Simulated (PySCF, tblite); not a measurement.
# CH2B2F4: bond homolysis, EPR parameters

Wanted: bond homolysis, EPR parameters for CH2B2F4 (`FB(F)CB(F)F`).

Computed with tblite 0.8.0 and PySCF 2.14.0 and routines of our own; the level stands in each step. Atoms count from 0.

## Step 1: The starting structure

9 atoms, charge 0, multiplicity 1; geometry from: start built from the parent or by distance geometry.

## Step 2: Geometry optimisation with GFN2-xTB

The job: settings as JSON, then the geometry in Å.

```
{"job": {"kind": "relax", "xc": "GFN2-xTB", "basis": "xTB"}, "charge": 0, "multiplicity": 1}
F     -1.547900    -1.003300    -1.277000
B     -1.327000    -0.076400    -0.201300
F     -2.327400     0.837800     0.229400
C      0.054900    -0.132700     0.597400
B      1.264200     0.206500    -0.336400
F      1.347600     1.523000    -0.950700
F      2.311600    -0.753200    -0.599500
H      0.046900     0.586900     1.462700
H      0.204100    -1.176800     1.025100
```

Command:

```sh
$ OMP_NUM_THREADS=1 python redox_run.py task.json out
```

One launch serves the whole session: the jobs run in the order shown.

Log:

```text
step      E/eV     max force
  0    -672.38058    3.798
  1    -673.16095    2.431
  2    -673.42048    3.098
  3    -673.55677    0.921
  4    -673.60411    0.360
  5    -673.61775    0.216
  6    -673.62026    0.146
  7    -673.62430    0.103
  8    -673.62505    0.059
  9    -673.62547    0.066
 10    -673.62582    0.064
 11    -673.62621    0.048
 12    -673.62643    0.038
 13    -673.62657    0.035
 14    -673.62674    0.045
 15    -673.62705    0.059
 16    -673.62750    0.065
 17    -673.62800    0.072
 18    -673.62844    0.074
 19    -673.62893    0.062
 20    -673.62945    0.069
 21    -673.62991    0.062
 22    -673.63028    0.053
 23    -673.63067    0.060
 24    -673.63135    0.078
 25    -673.63281    0.112
 26    -673.63477    0.135
 27    -673.63633    0.090
 28    -673.63674    0.056
 29    -673.63705    0.049
 30    -673.63750    0.060
 31    -673.63795    0.070
 32    -673.63839    0.052
 33    -673.63885    0.073
 34    -673.63949    0.114
 35    -673.64054    0.147
 36    -673.64219    0.158
 37    -673.64411    0.148
 38    -673.64564    0.104
 39    -673.64661    0.077
 40    -673.64514    0.308
 41    -673.64775    0.082
 42    -673.64807    0.057
 43    -673.64853    0.067
 44    -673.64867    0.074
 45    -673.64922    0.057
 46    -673.64937    0.033
 47    -673.64945    0.030
 48    -673.64952    0.036
 49    -673.64964    0.041
 50    -673.64976    0.029
 51    -673.64982    0.030
 52    -673.64985    0.020
 53    -673.64987    0.018
 54    -673.64993    0.020
 55    -673.64997    0.015
 56    -673.64998    0.006
```

The steps of the relaxation: (not every step is listed)

```csv
step,energy from step 0 (eV),largest force (eV/Å)
0,0.0000,3.7984
1,-0.7804,2.4307
2,-1.0399,3.0978
3,-1.1762,0.9206
4,-1.2235,0.3600
5,-1.2372,0.2155
6,-1.2397,0.1462
7,-1.2437,0.1034
8,-1.2445,0.0589
12,-1.2459,0.0376
16,-1.2469,0.0652
20,-1.2489,0.0691
24,-1.2508,0.0783
28,-1.2562,0.0559
32,-1.2578,0.0523
36,-1.2616,0.1583
40,-1.2646,0.3080
44,-1.2681,0.0739
48,-1.2689,0.0355
51,-1.2692,0.0302
52,-1.2693,0.0204
53,-1.2693,0.0177
54,-1.2694,0.0203
55,-1.2694,0.0147
56,-1.2694,0.0057
```

Distances of close pairs at the start and the end, largest changes first:

```csv
bond,before (Å),after (Å),change (Å)
B4–F5,1.455,1.314,-0.141
B4–F6,1.445,1.314,-0.131
F0–B1,1.437,1.314,-0.123
B1–F2,1.422,1.314,-0.108
C3–H8,1.138,1.089,-0.050
C3–H7,1.125,1.089,-0.037
B1–C3,1.597,1.580,-0.017
C3–B4,1.565,1.580,+0.015
```

The final coordinates are the input of the step that follows.

## Step 3: Infrared spectrum with GFN2-xTB

The job: settings as JSON, then the geometry in Å.

```
{"job": {"kind": "ir", "xc": "GFN2-xTB", "basis": "xTB"}, "charge": 0, "multiplicity": 1}
F     -1.735283    -1.224271    -0.824500
B     -1.297687    -0.162524    -0.185950
F     -2.076226     0.890988    -0.288412
C      0.061668    -0.146578     0.618831
B      1.257148     0.282234    -0.320643
F      1.617608     1.534792    -0.486856
F      1.962945    -0.581252    -1.015457
H     -0.018670     0.561908     1.441580
H      0.255619    -1.143310     1.011048
```

Log:

```text
mode    cm-1     km/mol
  1      27.6      0.00
  2      41.1      1.16
  3      98.4      2.63
  4     255.7      0.00
  5     324.5      2.01
  6     401.5     44.96
  7     431.9     54.81
  8     456.4      7.17
  9     586.4     60.87
 10     739.6     60.88
 11     807.3      0.17
 12     814.5      5.93
 13    1008.1      0.00
 14    1127.3    221.34
 15    1231.8    724.72
 16    1274.9    224.73
 17    1302.5      0.01
 18    1311.7    895.85
 19    1427.4     19.52
 20    3015.6      0.17
 21    3024.9      5.69
ZPE 117.887  H(298)-E 140.191  G(298)-E 34.347 kJ/mol  S 355.00 J/(mol K)
```

Which atoms move in the most intense modes:

```csv
cm⁻¹,km/mol,atoms
402,45.0,"C3 19 %, F2 15 %, F0 15 %, F5 15 %"
432,54.8,"B1 29 %, B4 28 %"
586,60.9,"B1 34 %, B4 34 %"
740,60.9,C3 40 %
1127,221.3,"H7 36 %, H8 35 %, C3 24 %"
1232,724.7,"B1 35 %, B4 34 %"
1275,224.7,"B4 35 %, B1 35 %"
1312,895.9,"B1 37 %, B4 36 %"
```

## Step 4: Optimising the geometry at PBE0-D3(BJ)/def2-SVP

Settings changed since step 3:

```diff
@@ -1,2 +1,2 @@
-{"job": {"kind": "ir", "xc": "GFN2-xTB", "basis": "xTB"}, "charge": 0, "multiplicity": 1}
+{"job": {"xc": "PBE0", "basis": "def2-SVP", "d3": "d3bj", "grid": 1, "kind": "geom"}, "charge": 0, "multiplicity": 1}
 F     -1.735283    -1.224271    -0.824500
```

Log:

```text
step   0  E = -487.79110407  max force = 0.015972
step   1  E = -487.78387451  max force = 0.052556
step   2  E = -487.79186093  max force = 0.009040
step   3  E = -487.79256440  max force = 0.004234
step   4  E = -487.79261249  max force = 0.000503
step   5  E = -487.79258749  max force = 0.000470
step   6  E = -487.79260296  max force = 0.000386
step   7  E = -487.79262691  max force = 0.000313
optimisation converged
```

Wall time 33 s (1 thread of Arm Neoverse V1, shared host).

Step by step: (the energy doesn't fall at every step)

```csv
step,energy from step 0 (eV),largest force component (eV/Å)
0,0.0000,0.8213
1,0.1967,2.7025
2,-0.0206,0.4649
3,-0.0397,0.2177
4,-0.0410,0.0259
5,-0.0404,0.0242
6,-0.0408,0.0198
7,-0.0414,0.0161
```

Close pairs (by a distance rule), those that changed most:

```csv
bond,before (Å),after (Å),change (Å)
C3–B4,1.580,1.560,-0.020
B1–C3,1.580,1.560,-0.019
C3–H7,1.089,1.100,+0.011
C3–H8,1.089,1.099,+0.011
B1–F2,1.314,1.320,+0.006
B4–F6,1.314,1.319,+0.005
F0–B1,1.314,1.319,+0.005
B4–F5,1.314,1.319,+0.005
```

The next job starts from the end point, and lists it.

```csv
at the end point,value
point group (found at 0.08 Å tolerance),C2
"rotational constants (GHz, main isotopes)","4.105, 1.637, 1.329"
dipole moment (D),1.83
```

## Step 5: Harmonic vibrations (CH₂B₂F₄): PBE0-D3(BJ)/def2-SVP

The job: settings as JSON, then the geometry in Å.

```
{"job": {"xc": "PBE0", "basis": "def2-SVP", "d3": "d3bj", "grid": 2, "kind": "hessian"}, "charge": 0, "multiplicity": 1}
F     -1.202594    -1.641107     0.952413
B     -0.776630    -0.392669     0.938606
F     -1.589542     0.513522     1.448460
C      0.592316     0.003831     0.303506
B      0.331430     0.391265    -1.184451
F      0.028295     1.624887    -1.539960
F      0.359289    -0.510748    -2.146704
H      1.000738     0.873860     0.838207
H      1.280343    -0.852944     0.339827
```

Log:

```text
coarse grid: 8848 points
cycle   1  E = -487.6066739135  dE =  7.804e-01  |g| = 8.571e-01  |ddm| = 3.305e+00
cycle   2  E = -487.5113683026  dE =  9.531e-02  |g| = 1.179e+00  |ddm| = 1.375e+00
cycle   3  E = -487.7319023404  dE = -2.205e-01  |g| = 7.811e-02  |ddm| = 7.928e-01
cycle   4  E = -487.7332599625  dE = -1.358e-03  |g| = 1.981e-02  |ddm| = 7.716e-02
cycle   5  E = -487.7333577050  dE = -9.774e-05  |g| = 1.772e-03  |ddm| = 1.809e-02
cycle   6  E = -487.7333583938  dE = -6.888e-07  |g| = 3.016e-04  |ddm| = 1.866e-03
final grid: 90784 points
cycle   7  E = -487.7924088934  dE = -5.652e-05  |g| = 4.440e-03  |ddm| = 1.772e-02
cycle   8  E = -487.7924085547  dE =  3.387e-07  |g| = 4.584e-03  |ddm| = 7.747e-03
cycle   9  E = -487.7924137700  dE = -5.215e-06  |g| = 3.058e-04  |ddm| = 3.965e-03
cycle  10  E = -487.7924137794  dE = -9.479e-09  |g| = 1.998e-04  |ddm| = 3.321e-04
cycle  11  E = -487.7924137857  dE = -6.233e-09  |g| = 2.366e-05  |ddm| = 1.312e-04
cycle  12  E = -487.7924137858  dE = -1.265e-10  |g| = 3.886e-06  |ddm| = 2.560e-05
cycle  13  E = -487.7924137858  dE = -3.752e-12  |g| = 2.131e-06  |ddm| = 3.857e-06
converged SCF energy = -487.7924137858

mode    cm-1
  1      14.2
  2      21.2
  3     103.5
  4     285.1
  5     384.2
  6     459.5
  7     496.9
  8     553.3
  9     687.8
 10     825.2
 11     828.0
 12     836.0
 13    1010.3
 14    1086.5
 15    1328.0
 16    1331.0
 17    1432.0
 18    1444.1
 19    1446.0
 20    3103.0
 21    3190.3
ZPE 124.807  H(298)-E 146.274  G(298)-E 40.703 kJ/mol  S 354.09 J/(mol K)
```

It took 2.3 min on 1 thread of Arm Neoverse V1, shared host; peak memory 1.6 GiB.

Zero-point energy 124.81 kJ/mol (xTB gave 117.89).

## Step 6: Single point (CH₂B₂F₄): M06-2X/def2-TZVP

Geometry: PBE0-D3(BJ)/def2-SVP.

Settings changed since step 5:

```diff
@@ -1,2 +1,2 @@
-{"job": {"xc": "PBE0", "basis": "def2-SVP", "d3": "d3bj", "grid": 2, "kind": "hessian"}, "charge": 0, "multiplicity": 1}
+{"job": {"kind": "sp", "xc": "M06-2X", "basis": "def2-TZVP", "grid": 3}, "charge": 0, "multiplicity": 1}
 F     -1.202594    -1.641107     0.952413
```

Log:

```text
coarse grid: 41688 points
cycle   1  E = -488.5933170205  dE =  9.465e-01  |g| = 8.018e-01  |ddm| = 2.394e+00
cycle   2  E = -488.5891851594  dE =  4.132e-03  |g| = 9.229e-01  |ddm| = 8.182e-01
cycle   3  E = -488.7042647464  dE = -1.151e-01  |g| = 5.167e-02  |ddm| = 3.720e-01
cycle   4  E = -488.7047441456  dE = -4.794e-04  |g| = 2.494e-02  |ddm| = 4.478e-02
cycle   5  E = -488.7048848592  dE = -1.407e-04  |g| = 5.030e-03  |ddm| = 1.926e-02
cycle   6  E = -488.7048912452  dE = -6.386e-06  |g| = 7.569e-04  |ddm| = 4.229e-03
final grid: 118880 points
cycle   7  E = -488.7055000773  dE = -6.614e-06  |g| = 3.104e-03  |ddm| = 1.513e-02
cycle   8  E = -488.7054999618  dE =  1.155e-07  |g| = 3.226e-03  |ddm| = 2.476e-03
cycle   9  E = -488.7055012805  dE = -1.319e-06  |g| = 1.893e-04  |ddm| = 1.251e-03
cycle  10  E = -488.7055012861  dE = -5.576e-09  |g| = 8.408e-05  |ddm| = 1.648e-04
converged SCF energy = -488.7055012861
```

It took 23 s on 1 thread of Arm Neoverse V1, shared host; peak memory 0.92 GiB.

The fields below are evaluated on a grid from the run's orbitals.

Frontier orbitals at M06-2X/def2-TZVP, with the share of their density that lies nearest to each atom:

```csv
orbital,energy (eV),lies on
HOMO,-11.83,"C3 37 %; B1, B4 about 14 % each; 4 F atoms about 6 % each"
LUMO,0.12,"B1, B4 about 28 % each; 4 F atoms about 7 % each"
```

ELF in a plane through or near 6 of the atoms.

Values, 10 rows by 14 columns:
```
0.00 0.00 0.00 0.00 0.00 0.00 0.00 0.00 0.00 0.00 0.00 0.00 0.00 0.00
0.00 0.00 0.00 0.00 0.01 0.00 0.00 0.00 0.00 0.01 0.00 0.00 0.00 0.00
0.00 0.00 0.04 0.33 0.55 0.37 0.04 0.01 0.25 0.59 0.49 0.11 0.00 0.00
0.00 0.01 0.25 0.83 0.67 0.74 0.09 0.01 0.52 0.72 0.84 0.49 0.06 0.00
0.00 0.00 0.13 0.64 0.80 0.48 0.29 0.33 0.27 0.78 0.71 0.19 0.02 0.00
0.00 0.00 0.02 0.13 0.36 0.10 0.65 0.67 0.17 0.22 0.38 0.08 0.01 0.00
0.00 0.01 0.25 0.82 0.56 0.67 0.06 0.06 0.23 0.72 0.74 0.60 0.10 0.00
0.00 0.00 0.10 0.60 0.80 0.58 0.05 0.00 0.19 0.77 0.75 0.30 0.03 0.00
0.00 0.00 0.00 0.03 0.08 0.04 0.00 0.00 0.01 0.06 0.05 0.00 0.00 0.00
0.00 0.00 0.00 0.00 0.00 0.00 0.00 0.00 0.00 0.00 0.00 0.00 0.00 0.00
```
The map spans 8.9 Å across and 7.6 Å up, centred on the molecule. Atoms in the plane (x, y in Å): F0 (1.9, -1.0), B1 (1.3, 0.0), F2 (1.8, 1.2), B4 (-1.3, 0.0), F5 (-1.8, 1.2), F6 (-1.8, -1.1).

On the surface of density 0.002 e/bohr³ the electrostatic potential runs from -0.57 V near F0 to 2.45 V near B4.

## Step 7: Optimising the geometry with GFN2-xTB

This step treats CH₂BF₂ radical, labelled `[CH2]B(F)F` (the label fixes atoms and charge, not where charge and spin sit).

The job: settings as JSON, then the geometry in Å.

```
{"job": {"kind": "relax", "xc": "GFN2-xTB", "basis": "xTB"}, "charge": 0, "multiplicity": 2}
C      0.608600    -0.002300     0.298200
B      0.320700     0.399900    -1.207500
F      0.045700     1.617300    -1.536800
F      0.356800    -0.496100    -2.167300
H      0.997500     0.870000     0.849500
H      1.269300    -0.854700     0.331000
```

Log:

```text
step      E/eV     max force
  0    -377.04204    2.744
  1    -377.19809    1.835
  2    -377.29571    1.161
  3    -377.38243    1.015
  4    -377.43151    0.669
  5    -377.45140    0.733
  6    -377.47603    0.723
  7    -377.49368    0.448
  8    -377.50193    0.247
  9    -377.50552    0.114
 10    -377.50625    0.065
 11    -377.50649    0.033
 12    -377.50656    0.023
 13    -377.50659    0.016
 14    -377.50662    0.014
 15    -377.50665    0.013
 16    -377.50666    0.007
```

Step by step:

```csv
step,energy from step 0 (eV),largest force (eV/Å)
0,0.0000,2.7440
1,-0.1560,1.8347
2,-0.2537,1.1609
3,-0.3404,1.0154
4,-0.3895,0.6686
5,-0.4094,0.7328
6,-0.4340,0.7225
7,-0.4516,0.4484
8,-0.4599,0.2471
9,-0.4635,0.1143
10,-0.4642,0.0649
11,-0.4644,0.0334
12,-0.4645,0.0234
13,-0.4646,0.0163
14,-0.4646,0.0144
15,-0.4646,0.0127
16,-0.4646,0.0073
```

Distances of close pairs at the start and the end, largest changes first:

```csv
bond,before (Å),after (Å),change (Å)
C0–B1,1.585,1.514,-0.071
B1–F2,1.291,1.327,+0.036
C0–H4,1.103,1.075,-0.027
B1–F3,1.314,1.327,+0.013
C0–H5,1.079,1.075,-0.004
```

The end geometry stands in the next job.

## Step 8: Harmonic vibrations with GFN2-xTB

The job: settings as JSON, then the geometry in Å.

```
{"job": {"kind": "ir", "xc": "GFN2-xTB", "basis": "xTB"}, "charge": 0, "multiplicity": 2}
C      0.862404     0.080130     0.168944
B      0.369120     0.409622    -1.223502
F     -0.025148     1.625226    -1.579588
F      0.293077    -0.490965    -2.194539
H      0.910328     0.816603     0.950952
H      1.188876    -0.906484     0.445008
```

Log:

```text
mode    cm-1     km/mol
  1     294.3      0.06
  2     312.6      0.00
  3     426.5     26.46
  4     442.6     33.94
  5     715.1     99.80
  6     792.8      2.53
  7     813.9     11.48
  8    1245.5    396.06
  9    1288.3    208.22
 10    1393.4     96.86
 11    3124.0      0.00
 12    3165.3      7.20
ZPE 83.823  H(298)-E 98.154  G(298)-E 13.680 kJ/mol  S 283.33 J/(mol K)
```

Which atoms move in the most intense modes:

```csv
cm⁻¹,km/mol,atoms
426,26.5,"F2 36 %, F3 36 %, C0 16 %"
443,33.9,B1 72 %
715,99.8,"H4 32 %, H5 32 %, C0 26 %, B1 10 %"
814,11.5,"C0 36 %, F2 28 %, F3 28 %"
1246,396.1,"B1 73 %, F2 12 %, F3 12 %"
1288,208.2,"B1 62 %, H4 11 %, H5 11 %"
1393,96.9,"H5 34 %, H4 34 %, C0 21 %, B1 11 %"
3165,7.2,"H5 45 %, H4 45 %, C0 10 %"
```

## Step 9: Relaxing the molecule at PBE0-D3(BJ)/def2-SVP

This step treats CH₂BF₂ radical, labelled `[CH2]B(F)F` (the label fixes atoms and charge, not where charge and spin sit).

Settings changed since step 8:

```diff
@@ -1,2 +1,2 @@
-{"job": {"kind": "ir", "xc": "GFN2-xTB", "basis": "xTB"}, "charge": 0, "multiplicity": 2}
+{"job": {"xc": "PBE0", "basis": "def2-SVP", "d3": "d3bj", "grid": 1, "kind": "geom"}, "charge": 0, "multiplicity": 2}
 C      0.862404     0.080130     0.168944
```

Log:

```text
step   0  E = -263.44490360  max force = 0.018364
step   1  E = -263.44585762  max force = 0.003219
step   2  E = -263.44591545  max force = 0.000674
step   3  E = -263.44592124  max force = 0.000835
step   4  E = -263.44592576  max force = 0.000183
optimisation converged
```

It took 8.1 s on 1 thread of Arm Neoverse V1, shared host.

The steps of the relaxation:

```csv
step,energy from step 0 (eV),largest force component (eV/Å)
0,0.0000,0.9443
1,-0.0260,0.1655
2,-0.0275,0.0347
3,-0.0277,0.0429
4,-0.0278,0.0094
```

Close pairs (by a distance rule), those that changed most:

```csv
bond,before (Å),after (Å),change (Å)
C0–B1,1.514,1.534,+0.020
C0–H5,1.075,1.093,+0.018
C0–H4,1.075,1.093,+0.018
B1–F3,1.327,1.323,-0.004
B1–F2,1.327,1.323,-0.004
```

The final coordinates are the input of the step that follows.

```csv
at the end point,value
point group (found at 0.08 Å tolerance),C2v
"rotational constants (GHz, main isotopes)","10.134, 9.128, 4.802"
dipole moment (D),1.87
⟨S²⟩,0.753
```

(Part 1 of 3 ends here.)
